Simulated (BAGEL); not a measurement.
# GeHBr (SMILES [GeH][Br]): NEVPT2(12,9)/def2-TZVPP (density fitting with cc-pvqz-jkfit)

Aim: the vertical ionisation energy of GeHBr at NEVPT2(12,9)/def2-TZVPP (density fitting with cc-pvqz-jkfit), from 2 runs. 

The calculation is run with BAGEL 1.2.2.

2 further runs of the same task are left out: 2 set aside as unsound or not needed.

**1. The structure to begin with**

The species is GeHBr (3 atoms), meant as a singlet with charge 0. As SMILES, `[GeH][Br]`. Geometry: relaxed at PBE0-D4/def2-TZVP.

Bond lengths: Ge1–Br2 2.339 Å, Ge1–H3 1.598 Å. Angles: Br2–Ge1–H3 93.3°.

**2. A single-point energy at NEVPT2(12,9)/def2-TZVPP (density fitting with cc-pvqz-jkfit)**

calc.json reads:

```json
{ "bagel": [

{
  "title": "molecule",
  "basis": "tzvpp",
  "df_basis": "cc-pvqz-jkfit",
  "angstrom": true,
  "geometry": [
    { "atom": "Ge", "xyz": [    0.359400,   -0.859900,    0.094000 ] },
    { "atom": "Br", "xyz": [    0.673600,    1.417200,    0.525900 ] },
    { "atom": "H", "xyz": [   -1.044000,   -0.622200,   -0.633200 ] }
  ]
},
{ "title": "hf" },
{ "title": "nevpt2", "nstate": 1, "nact": 9, "nclosed": 28, "maxiter": 200, "natocc": true, "ncore": 18 }

]}
```

Run with:

```
$ BAGEL_NUM_THREADS=1 BAGEL calc.json > calc.out
```

Output:

```text
* using 1 threads per process

  ===============================================================
  ===============================================================

  *** Geometry ***

  { "atom" : "Ge", "xyz" : [      0.679168,     -1.624975,      0.177634 ] },
  { "atom" : "Br", "xyz" : [      1.272920,      2.678120,      0.993807 ] },
  { "atom" : "H", "xyz" : [     -1.972874,     -1.175788,     -1.196575 ] },

  Number of auxiliary basis functions:      487

  Since a DF basis is specified, we compute 2- and 3-index integrals:
    o Being stored without compression. Storage requirement is 0.047 GB

  Number of basis functions:      110
  Number of electrons      :       68

    * METHOD: MOLECULE                             0.34

  *** RHF ***

  === Nuclear Repulsion ===
   270.3653676676

      * DIIS with orbital gradients will be used.

  === RHF iteration (tzvpp) ===
      0      -4648.34168946          0.00636752           0.12
      1      -4648.37650287          0.00312892           0.12
      2      -4648.38358400          0.00073273           0.12
      3      -4648.38426695          0.00024503           0.12
      4      -4648.38436034          0.00008519           0.12
      5      -4648.38437117          0.00003483           0.12
      6      -4648.38437340          0.00001587           0.12
      7      -4648.38437392          0.00000416           0.12
      8      -4648.38437394          0.00000155           0.12
      9      -4648.38437394          0.00000061           0.12
     10      -4648.38437394          0.00000022           0.12
     11      -4648.38437394          0.00000008           0.12
     12      -4648.38437394          0.00000003           0.12
     13      -4648.38437394          0.00000001           0.12
     14      -4648.38437394          0.00000000           0.12
    * SCF iteration converged.

    * Permanent dipole moment:
           (    0.157115,     0.782361,     0.174828) a.u.

    * METHOD: HF                                   2.10

    * freezing 18 orbitals
  ---------------------------
      CASSCF calculation
  ---------------------------

    * nstate   :      1
    * nclosed  :     28
    * nact     :      9
    * nvirt    :     73
  === CASSCF iteration (tzvpp) ===

    * Using the second-order algorithm

      0  0     -4648.40254576     1.02e-03      0.12

      1  0     -4648.42786462     7.63e-04      0.77

      2  0     -4648.43157001     2.03e-04      0.75

      3  0     -4648.43205846     1.10e-04      0.80

      4  0     -4648.43226153     7.42e-05      0.77

[... 41 lines of this table left out ...]

     26  0     -4648.43247348     1.44e-08      0.72

     27  0     -4648.43247348     9.63e-09      0.71

    * Second-order optimization converged. *

     guess   0:   closed 111111...            open .........

  === FCI iteration ===

      0  0     -4648.38314847     2.61e-03      0.00
      1  0     -4648.42806989     9.16e-04      0.00
      2  0     -4648.43207084     3.13e-04      0.00
      3  0     -4648.43243514     9.11e-05      0.00
      4  0     -4648.43247125     2.45e-05      0.00
      5  0     -4648.43247328     7.81e-06      0.00
      6  0     -4648.43247346     1.92e-06      0.00
      7  0     -4648.43247348     5.99e-07      0.00
      8  0     -4648.43247348     1.78e-07      0.00
      9  0     -4648.43247348     4.77e-08      0.00
     10  0     -4648.43247348     1.38e-08      0.00
     11  0     -4648.43247348     4.22e-09      0.00
     12  0     -4648.43247348     1.35e-09      0.00
     13  0     -4648.43247348     3.82e-10      0.00
     14  0     -4648.43247348     1.15e-10      0.00
     15  0 *   -4648.43247348     3.08e-11      0.00

     * ci vector, state   0, <S^2> = -0.0000
       222222...    -0.9699171324
       22222.2..     0.1699036630
       2222.2.2.     0.0680157120

  === DF-NEVPT2 calculation ===

    * 3-index integral transformation done
    * assembly done

      NEVPT2 correlation energy:   -0.4400967320      0.48

          (+0)     -0.1838381006
          (+0)'    -0.0103303823
          (+1)     -0.0051624851
          (+1)'    -0.0006528909
          (+2)     -0.0002750549
          (-1)     -0.0491034658
          (-1)'    -0.0522857390
          (-2)     -0.1384486134

      NEVPT2 total energy:       -4648.8725702125

    * METHOD: NEVPT2                              42.97

  ===============================================================
```

Run time: 46 s. Hardware: 1 thread of Arm Neoverse V1, shared host; peak memory 1.3 GiB.

**3. The doublet cation**

Edit calc.json of step 2 so:

```diff
@@ -13,4 +13,27 @@
 },
-{ "title": "hf" },
-{ "title": "nevpt2", "nstate": 1, "nact": 9, "nclosed": 28, "maxiter": 200, "natocc": true, "ncore": 18 }
+{
+  "title": "hf",
+  "charge": 2
+},
+{
+  "title": "casscf",
+  "nstate": 1,
+  "nact": 9,
+  "nclosed": 28,
+  "charge": 1,
+  "nspin": 1,
+  "maxiter": 200,
+  "natocc": true
+},
+{
+  "title": "nevpt2",
+  "nstate": 1,
+  "nact": 9,
+  "nclosed": 28,
+  "charge": 1,
+  "nspin": 1,
+  "maxiter": 200,
+  "natocc": true,
+  "ncore": 18
+}
```

Run with:

```
$ BAGEL_NUM_THREADS=1 BAGEL calc.json > calc.out
```

Output:

```text
* using 1 threads per process

  ===============================================================
  ===============================================================

  *** Geometry ***

  { "atom" : "Ge", "xyz" : [      0.679168,     -1.624975,      0.177634 ] },
  { "atom" : "Br", "xyz" : [      1.272920,      2.678120,      0.993807 ] },
  { "atom" : "H", "xyz" : [     -1.972874,     -1.175788,     -1.196575 ] },

  Number of auxiliary basis functions:      487

  Since a DF basis is specified, we compute 2- and 3-index integrals:
    o Being stored without compression. Storage requirement is 0.047 GB

  Number of basis functions:      110
  Number of electrons      :       68

    * METHOD: MOLECULE                             0.34

  *** RHF ***

  === Nuclear Repulsion ===
   270.3653676676

      * DIIS with orbital gradients will be used.

  === RHF iteration (tzvpp) ===
      0      -4647.26527861          0.01319010           0.12
      1      -4647.29656644          0.01361274           0.12
      2      -4647.43309864          0.00213793           0.12
      3      -4647.43826770          0.00083238           0.12
      4      -4647.43978525          0.00042840           0.12
      5      -4647.44048988          0.00020223           0.12
[... 11 lines of this table left out ...]
     17      -4647.44065995          0.00000003           0.12
     18      -4647.44065995          0.00000001           0.12
    * SCF iteration converged.

    * Permanent dipole moment:
           (    0.569028,     2.280372,     0.569306) a.u.

    * METHOD: HF                                   2.55

  ---------------------------
      CASSCF calculation
  ---------------------------

    * nstate   :      1
    * nclosed  :     28
    * nact     :      9
    * nvirt    :     73
  === CASSCF iteration (tzvpp) ===

    * Using the second-order algorithm

      0  0     -4648.08212172     6.13e-03      0.18

      1  0     -4648.11283087     8.10e-04      0.84

      2  0     -4648.11804304     2.42e-04      0.85

[... 81 lines of this table left out ...]

     44  0     -4648.11929533     7.88e-09      0.75

    * Second-order optimization converged. *

     guess   0:   closed 11111....            open .....1...

  === FCI iteration ===

      0  0     -4648.05268095     2.57e-03      0.00
      1  0     -4648.10904973     1.20e-03      0.00
      2  0     -4648.11783750     4.60e-04      0.00
      3  0     -4648.11913475     1.46e-04      0.00
      4  0     -4648.11925489     5.91e-05      0.00
      5  0     -4648.11928119     2.98e-05      0.00
[... 12 lines of this table left out ...]
     18  0     -4648.11929533     3.06e-10      0.00
     19  0     -4648.11929533     1.32e-10      0.00
    ** throwing out 1 trial vectors **
     20  0 *   -4648.11929533     5.93e-11      0.00

     * ci vector, state   0, <S^2> = 0.7500
       22222a...    -0.9653297307
       222.2a.2.    -0.0702339016
       2222.a2..    -0.0536288521
       22a22b..a    -0.0507477800
       2222ab..a    -0.0504486938

    * METHOD: CASSCF                              36.74

    * freezing 18 orbitals

  === DF-NEVPT2 calculation ===

    * 3-index integral transformation done
    * assembly done

      NEVPT2 correlation energy:   -0.4154637079      0.49

          (+0)     -0.1822387192
          (+0)'    -0.0115504410
          (+1)     -0.0060237632
          (+1)'    -0.0008373835
          (+2)     -0.0003048122
          (-1)     -0.0443555765
          (-1)'    -0.0592355639
          (-2)     -0.1109174483

      NEVPT2 total energy:       -4648.5347590384

    * METHOD: NEVPT2                              25.84

  ===============================================================
```

Run time: 66 s. Hardware: 1 thread of Arm Neoverse V1, shared host; peak memory 1.4 GiB.

**4. Summary of results**

Level: NEVPT2(12,9)/def2-TZVPP (density fitting with cc-pvqz-jkfit), 18 core orbitals frozen.

| quantity | value |
| --- | --- |
| singlet GeHBr: total energy | -4648.87257 Eh |
| doublet cation: total energy | -4648.53476 Eh |
| vertical ionisation energy (to the doublet cation) | 9.192 eV |

In words: Removing an electron at fixed nuclei costs 9.19 eV (887 kJ/mol).
